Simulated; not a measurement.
# IrF: what a guessed cell relaxes into, part 2 of 2

Where does this trial cell of IrF go when cell and atoms are let free?

DFT PBE, scalar-relativistic, plane waves, PAW. The steps go on from the part before.

## Step 4: Coarse relaxation, continued

The last step of the unfinished run is taken as the new start.

The input, input.yaml:

```yaml
crystal:
  lattice:
    - [0.0, -2.60338332, 0.0]
    - [-2.6139817104, 0.0, 0.0]
    - [0.0, 0.0, -10.334160277]
  atoms:
    - { symbol: Ir, position: [0.5, 1.0, 1.0], spin: -1.0 }
    - { symbol: Ir, position: [0.0, 0.5, 0.5], spin: 1.0 }
    - { symbol: F, position: [0.5, 0.5, 0.6503125867] }
    - { symbol: F, position: [0.5, 0.5, 0.3496874133] }
basis:
  ecutwfc: 420
kpoints:
  mp_grid: { grid: [6, 6, 2] }
hamiltonian:
  xc: pbe
scf:
  occupations: { method: gaussian, width: 0.1 }
  lower_state_search: "off"
output:
  forces: true
  stress: true
  eigenvalues: true
  populations: true
magnetization:
  spin_polarized: true
relax:
  adjacent_minimum: "off"
  f_tol: 0.04
  max_steps: 70
  cell: { stress_tol: 0.4 }
```

The run is started by

```sh
$ dft run input.yaml --threads 1 --pin off --max-ram 2560MiB --backend cpu --events-out ev --progress --plain --runs-dir out
```

Log (excerpt; [...] marks lines left out):

```text
[...]
relax step   4: F+E_penalty+E_count = -25481.36417119 eV  Δ(F+E_penalty+E_count) = -3.945e-3 eV  max|allowed force component| = 1.423e-3 eV/Å  Δτ_max = 0.0000 Å  P = +0.096 GPa  Ω = 71.814 Å³  stress off target by 1.95e-1 GPa  SCF on the basis re-selected at this cell (its energy is not [...]
SCF converged after 8 iterations
Magnetization: -0.2667 μB (23.8667 up, 24.1333 down)
[...]
    - { symbol: Ir, position: [-3.2943311565810506e-35, 0.5, 0.5] }
    - { symbol: F, position: [0.49999999999999994, 0.5, 0.6472314777779473] }
    - { symbol: F, position: [0.49999999999999994, 0.5, 0.35276852222205285] }
--- Löwdin populations: 4 sites ---
  site symbol       q [e]    m [muB]
     0     Ir     16.8969    -0.2701
     1     Ir     16.1216     0.0014
     2      F      7.3757     0.0001
     3      F      7.3757     0.0001
  spilling = 0.004793 (of n_electrons = 48.000000)
```

Run time: 87 s. Hardware: 1 thread of Arm Neoverse N1, shared host; peak memory 0.4 GiB.

Per atom:

| atom | moment in the atom's sphere (μB) | Löwdin electrons |
| --- | --- | --- |
| Ir1 | -0.23 | 16.90 |
| Ir2 | 0.00 | 16.12 |
| F3 | 0.00 | 7.38 |
| F4 | 0.00 | 7.38 |

The Löwdin counts miss 0.23 of the 48 electrons, which the atomic orbitals do not span, so they are no charges.

## Step 5: Full relaxation

The end of the coarse run is made exact in the group found at a tolerance of 0.06 Å and reduced to its primitive cell.

The input, input.yaml:

```yaml
crystal:
  lattice:
    - [2.602473901, 0.0, 0.0]
    - [0.0, 2.6133070618, 0.0]
    - [0.0, 0.0, 10.5592791025]
  atoms:
    - { symbol: Ir, position: [0.5, 0.0, 0.0], spin: -0.25 }
    - { symbol: Ir, position: [0.0, 0.5, 0.5] }
    - { symbol: F, position: [0.5, 0.5, 0.3527685222] }
    - { symbol: F, position: [0.5, 0.5, 0.6472314778] }
basis:
  ecutwfc: 420
kpoints:
  mp_grid: { grid: [18, 18, 6] }
hamiltonian:
  xc: pbe
scf:
  occupations: { method: gaussian, width: 0.1 }
output:
  forces: true
  stress: true
  eigenvalues: true
  populations: true
  write_density: true
  write_potential: true
  elf: true
  volumetric_format: npy
magnetization:
  spin_polarized: true
relax:
  adjacent_minimum: "off"
  f_tol: 0.01
  max_steps: 80
  cell: { stress_tol: 0.05 }
```

The run is started by

```sh
$ dft run input.yaml --threads 1 --pin off --max-ram 2560MiB --backend cpu --events-out ev --progress --plain --runs-dir out
```

Log:

```text
Warning: RAYON_NUM_THREADS=1 ignored (pool sized by the plan → 1); use --threads N
Engine: dft, aarch64-unknown-linux-gnu
Pseudopotentials: kind: paw
Pseudopotential: Ir, paw, valence charge 17, recommended cutoff 420 eV (normal), Ir.paw
Pseudopotential: F, paw, valence charge 7, recommended cutoff 420 eV (normal), F.paw
Functional definition: PBE
  parameter kappa = 0.804
  parameter beta = 0.06672455060314922
  exchange = pbe_x(kappa = kappa, mu = beta*pi^2/3)
  correlation = pbe_c(beta = beta)
Crystal: 4 atoms, lattice volume = 71.814 Å³
Basis set: ecut = 420 eV, 1419 PW (Γ), exchange–correlation on 36×36×144 points (8 copies of the dense FFT grid, shifted against one another)
Bands: 29, of which v1, the nominal top of the filled ones, is band 24 counted from 1 (23 counted from 0)
Symmetry: 8 space group operations
Space group: Pmmm (ITA 47), of the structure as read, at distance tolerance 4.2e-5 Å
Magnetic group: BNS 47.249 (UNI 347), of the structure as read, at distance tolerance 4.2e-5 Å
k-points: 400 of 1944
Non-local potential: Ir, projectors of the file, l = 0: 3, l = 1: 2, l = 2: 2, l = 3: 1
Non-local potential: F, projectors of the file, l = 0: 2, l = 1: 2, l = 2: 1
PAW form: soft (Blöchl's): semilocal exchange-correlation on the pseudo side does not see the compensation charge
PAW one-centre angular grid: Ir, 590 points (default); XC on 64 Gauss nodes
PAW one-centre angular grid: F, 110 points (default); XC on 64 Gauss nodes
Starting moments: Σ|m| = 0.25 μB on 1 of 4 sites
Initial wavefunctions: pseudopotential atomic-orbital guess
Functional: x = pbe(κ = 0.804, μ = 0.2195149727645171), c = pbe(β = 0.06672455060314922)
SCF iter   1: F=—  HF=-25492.900413 eV  |F-HF|=—  |Δ(HF+E_count)|=         —  Δρ=1.78e-1 (↑1.78e-1 ↓1.78e-1)  dr2=1.61e2  dr2_m=3.03e-3  M=-0.180 μB ∫|m|=0.186 μB  β_m=0.30  ethr=3.10e-3  ⟨swp⟩=6.3  Hψ=98263  notcnv=0
Mixer restart at iter 1: flushing history
preconditioner: auto → none  [metal: Δε(μ)=0.000 eV  Ē_g=8.482 eV  σ=0.100 eV  W_gap=0.00  n_scr=20 (ndim 8)  ℏωp=24.8 eV  f_vac=0.220  D(μ)=5.55/eV (n_scr^D=68)  sad-step TF]
SCF iter   2: F=—  HF=-25483.366995 eV  |F-HF|=—  |Δ(HF+E_count)|=    9.53e0  Δρ=4.31e-2 (↑4.31e-2 ↓4.28e-2)  dr2=1.74e1  dr2_m=1.02e-3  M=-0.196 μB ∫|m|=0.198 μB  β_m=0.30  ethr=3.10e-3  ⟨swp⟩=4.0  Hψ=63347  notcnv=0  defer=336
SCF iter   3: F=—  HF=-25492.083932 eV  |F-HF|=—  |Δ(HF+E_count)|=    8.72e0  Δρ=1.13e-1 (↑1.13e-1 ↓1.13e-1)  dr2=3.20e2  dr2_m=1.05e-3  M=-0.222 μB ∫|m|=0.222 μB  β_m=0.18  ethr=3.10e-3  ⟨swp⟩=4.2  Hψ=55498  notcnv=0  defer=496  recentre
SCF iter   4: F=—  HF=-25482.183664 eV  |F-HF|=—  |Δ(HF+E_count)|=    9.90e0  Δρ=3.20e-2 (↑3.19e-2 ↓3.20e-2)  dr2=2.86e0  dr2_m=8.84e-4  M=-0.199 μB ∫|m|=0.200 μB  β_m=0.27  ethr=3.10e-3  ⟨swp⟩=3.0  Hψ=46452  notcnv=0  defer=358
SCF iter   5: F=—  HF=-25481.573303 eV  |F-HF|=—  |Δ(HF+E_count)|=   6.10e-1  Δρ=1.26e-2 (↑1.26e-2 ↓1.25e-2)  dr2=1.03e0  dr2_m=3.63e-4  M=-0.186 μB ∫|m|=0.189 μB  β_m=0.32  ethr=3.10e-3  ⟨swp⟩=2.8  Hψ=44489  notcnv=0  defer=465
SCF iter   6: F=—  HF=-25481.538332 eV  |F-HF|=—  |Δ(HF+E_count)|=   3.50e-2  Δρ=8.33e-3 (↑8.02e-3 ↓8.33e-3)  dr2=2.96e-1  dr2_m=7.44e-4  M=-0.175 μB ∫|m|=0.178 μB  β_m=0.38  ethr=2.14e-3  ⟨swp⟩=2.1  Hψ=32022  notcnv=0  defer=433
SCF iter   7: F=—  HF=-25481.543238 eV  |F-HF|=—  |Δ(HF+E_count)|=         —  Δρ=3.03e-3 (↑2.59e-3 ↓3.03e-3)  dr2=8.49e-3  dr2_m=1.42e-3  M=-0.123 μB ∫|m|=0.125 μB  β_m=0.38  ethr=6.16e-4  ⟨swp⟩=1.0  Hψ=23213  notcnv=0  defer=466
SCF iter   8: F=—  HF=-25481.543916 eV  |F-HF|=—  |Δ(HF+E_count)|=   6.78e-4  Δρ=1.45e-3 (↑1.45e-3 ↓1.33e-3)  dr2=2.21e-3  dr2_m=7.61e-4  M=-0.114 μB ∫|m|=0.116 μB  β_m=0.52  ethr=1.77e-5  ⟨swp⟩=1.0  Hψ=29637  notcnv=0  defer=427
SCF iter   9: F=—  HF=-25481.543867 eV  |F-HF|=—  |Δ(HF+E_count)|=   4.98e-5  Δρ=8.54e-4 (↑8.54e-4 ↓7.95e-4)  dr2=1.83e-4  dr2_m=3.77e-4  M=-0.097 μB ∫|m|=0.098 μB  β_m=0.66  ethr=4.60e-6  ⟨swp⟩=1.5  Hψ=24548  notcnv=0  defer=427
SCF iter  10: F=—  HF=-25481.543955 eV  |F-HF|=—  |Δ(HF+E_count)|=   8.88e-5  Δρ=5.61e-4 (↑4.82e-4 ↓5.61e-4)  dr2=8.05e-5  dr2_m=1.52e-4  M=-0.074 μB ∫|m|=0.075 μB  β_m=0.69  ethr=3.80e-7  ⟨swp⟩=2.1  Hψ=39081  notcnv=0  defer=427
SCF iter  11: F=—  HF=-25481.544001 eV  |F-HF|=—  |Δ(HF+E_count)|=   4.57e-5  Δρ=2.74e-4 (↑2.55e-4 ↓2.74e-4)  dr2=1.02e-4  dr2_m=3.68e-5  M=-0.046 μB ∫|m|=0.047 μB  β_m=0.73  ethr=1.68e-7  ⟨swp⟩=2.4  Hψ=40553  notcnv=0  defer=428
SCF iter  12: F=—  HF=-25481.544031 eV  |F-HF|=—  |Δ(HF+E_count)|=   3.01e-5  Δρ=1.15e-4 (↑1.10e-4 ↓1.15e-4)  dr2=8.52e-6  dr2_m=5.74e-6  M=-0.021 μB ∫|m|=0.021 μB  β_m=0.72  ethr=1.68e-7  ⟨swp⟩=2.1  Hψ=38960  notcnv=0  defer=428
SCF iter  13: F=—  HF=-25481.543847 eV  |F-HF|=—  |Δ(HF+E_count)|=   1.84e-4  Δρ=7.07e-5 (↑4.87e-5 ↓7.07e-5)  dr2=1.38e-5  dr2_m=7.17e-7  M=-0.009 μB ∫|m|=0.009 μB  β_m=0.60  ethr=1.78e-8  ⟨swp⟩=2.8  Hψ=42260  notcnv=0  defer=428
SCF iter  14: F=—  HF=-25481.543848 eV  |F-HF|=—  |Δ(HF+E_count)|=   4.35e-7  Δρ=2.03e-5 (↑1.73e-5 ↓2.03e-5)  dr2=1.89e-7  dr2_m=1.94e-7  M=-0.004 μB ∫|m|=0.004 μB  β_m=0.66  ethr=1.78e-8  ⟨swp⟩=2.0  Hψ=32618  notcnv=0  defer=428
SCF iter  15: F=—  HF=-25481.543848 eV  |F-HF|=—  |Δ(HF+E_count)|=   4.93e-7  Δρ=9.29e-6 (↑8.14e-6 ↓9.29e-6)  dr2=1.60e-7  dr2_m=4.09e-8  M=-0.002 μB ∫|m|=0.002 μB  β_m=0.74  ethr=3.93e-10  ⟨swp⟩=3.0  Hψ=43583  notcnv=0  defer=428
SCF iter  16: F=—  HF=-25481.543848 eV  |F-HF|=—  |Δ(HF+E_count)|=   8.45e-8  Δρ=5.00e-6 (↑3.88e-6 ↓5.00e-6)  dr2=1.49e-8  dr2_m=1.07e-8  M=-0.001 μB ∫|m|=0.001 μB  β_m=0.78  ethr=3.33e-10  ⟨swp⟩=2.1  Hψ=36503  notcnv=0  defer=428
SCF iter  17: F=—  HF=-25481.543848 eV  |F-HF|=—  |Δ(HF+E_count)|=   2.12e-8  Δρ=2.54e-6 (↑2.54e-6 ↓1.97e-6)  dr2=2.77e-8  dr2_m=1.71e-9  M=-0.000 μB ∫|m|=0.000 μB  β_m=0.78  ethr=3.10e-11  ⟨swp⟩=2.9  Hψ=42533  notcnv=0  defer=428
SCF iter  18: F=—  HF=-25481.543848 eV  |F-HF|=—  |Δ(HF+E_count)|=   1.67e-9  Δρ=1.71e-6 (↑1.71e-6 ↓1.58e-6)  dr2=4.30e-8  dr2_m=2.23e-10  M=-0.000 μB ∫|m|=0.000 μB  β_m=0.57  ethr=3.10e-11  ⟨swp⟩=2.0  Hψ=34122  notcnv=0  defer=428
SCF iter  19: F=—  HF=-25481.543848 eV  |F-HF|=—  |Δ(HF+E_count)|=  9.86e-10  Δρ=9.64e-7 (↑9.64e-7 ↓8.38e-7)  dr2=1.55e-8  dr2_m=5.79e-11  M=0.000 μB ∫|m|=0.000 μB  β_m=0.74  ethr=3.10e-11  ⟨swp⟩=8.3  Hψ=124827  notcnv=0
SCF iter  20: F=-25481.543848 eV  HF=-25481.543848 eV  |F-HF|=5.09e-11  |Δ(HF+E_count)|=  3.20e-10  Δρ=2.00e-7 (↑1.48e-7 ↓2.00e-7)  dr2=6.20e-11  dr2_m=7.99e-12  M=0.000 μB ∫|m|=0.000 μB  ethr=3.10e-11  ⟨swp⟩=6.1  Hψ=107857  notcnv=0
WARN: the starting moments were not kept: the SCF closed with an absolute magnetisation of 1.8e-5 μB, where they sum to 0.25 μB in size (1 site). That is at most 0.1 of that sum. Measured as dr2_m measures the in/out step, that magnetisation stands 1.3e-10 eV from none, at or under the dr2_threshold of 1.0e-7 eV: it is no larger than a step whose dr2_m would equal this threshold. The system may hold no moment; this SCF shows only that its start led to no more than that. To try another start: raise the starting moments (crystal.atoms[].spin, magnetization.per_species, magnetization.initial_magnetization, or on a non-collinear deck that types none of these the spinor_matrix: blocks that start its atoms; where the total moment is fixed, keep their sum and leave initial_magnetization as it is; typed ones take the place of any that the run laid by itself, positive ones on a crystal's lanthanoids without a Hubbard term where scf.initial_density.shell_occupations: [] is typed) or, if the notice of its spin-set hold's release reads "site moments contracting" or "site moments show no strong build", lengthen the hold (scf.mixing.spin_hold: { on: { confirm: 4 } }). Each may lead to a state that holds a moment. A second SCF, from the converged charge density, with the starting moments and any scf.initial_density.shell_occupations laid on it anew, would have followed, and was not run: the deck does not ask for one (magnetization.retry_lost_moments is false, the default). To let it run, set magnetization.retry_lost_moments: true and run the deck again, where that key's refused combinations let it; where memory then withholds it, that run's warning says so.
SCF 1 converged in 20 iterations: F = -25481.543848 eV  dr2 = 6.20e-11
relax step   1: F+E_penalty+E_count = -25481.54384828 eV  Δ(F+E_penalty+E_count) = +0.000e0 eV  max|allowed force component| = 4.480e-2 eV/Å  Δτ_max = 0.0000 Å  P = -0.044 GPa  Ω = 71.814 Å³  (20 SCF iters, dr2 threshold 1.00e-7 eV, accepted)
[... 24 lines left out ...]
relax step   2: F+E_penalty+E_count = -25481.54437051 eV  Δ(F+E_penalty+E_count) = -5.222e-4 eV  max|allowed force component| = 7.779e-3 eV/Å  Δτ_max = 0.0049 Å  P = +0.283 GPa  Ω = 71.891 Å³  energy of the carried Pulay correction = -1.844e-4 eV  (15 SCF iters, dr2 threshold 4.00e-7 eV, accepted)
[... 20 lines left out ...]
relax step   3: F+E_penalty+E_count = -25481.54374280 eV  Δ(F+E_penalty+E_count) = +6.277e-4 eV  max|allowed force component| = 7.369e-3 eV/Å  Δτ_max = 0.0068 Å  P = +0.070 GPa  Ω = 72.316 Å³  energy of the carried Pulay correction = -1.208e-3 eV  (14 SCF iters, dr2 threshold 3.64e-7 eV, accepted)
[... 22 lines left out ...]
relax step   4: F+E_penalty+E_count = -25481.54283837 eV  Δ(F+E_penalty+E_count) = +9.044e-4 eV  max|allowed force component| = 2.112e-2 eV/Å  Δτ_max = 0.0102 Å  P = +0.092 GPa  Ω = 72.752 Å³  energy of the carried Pulay correction = -2.251e-3 eV  (14 SCF iters, dr2 threshold 3.58e-8 eV, accepted)
Crystal: 4 atoms, lattice volume = 72.838 Å³
```

Wall time 20 min (1 thread of Arm Neoverse N1, shared host).

The run hit its time limit, so its numbers aren't used.

## Step 6: Outcome

What follows sums up all 2 parts.

| quantity | value |
| --- | --- |
| probe | converged |
| rough0 | timeout |
| rough1 | converged |
| relax | timeout |

The session ends without a relaxed structure, so no property of the compound can be read from it. The shortest distance in the guess is 1.94 Å.
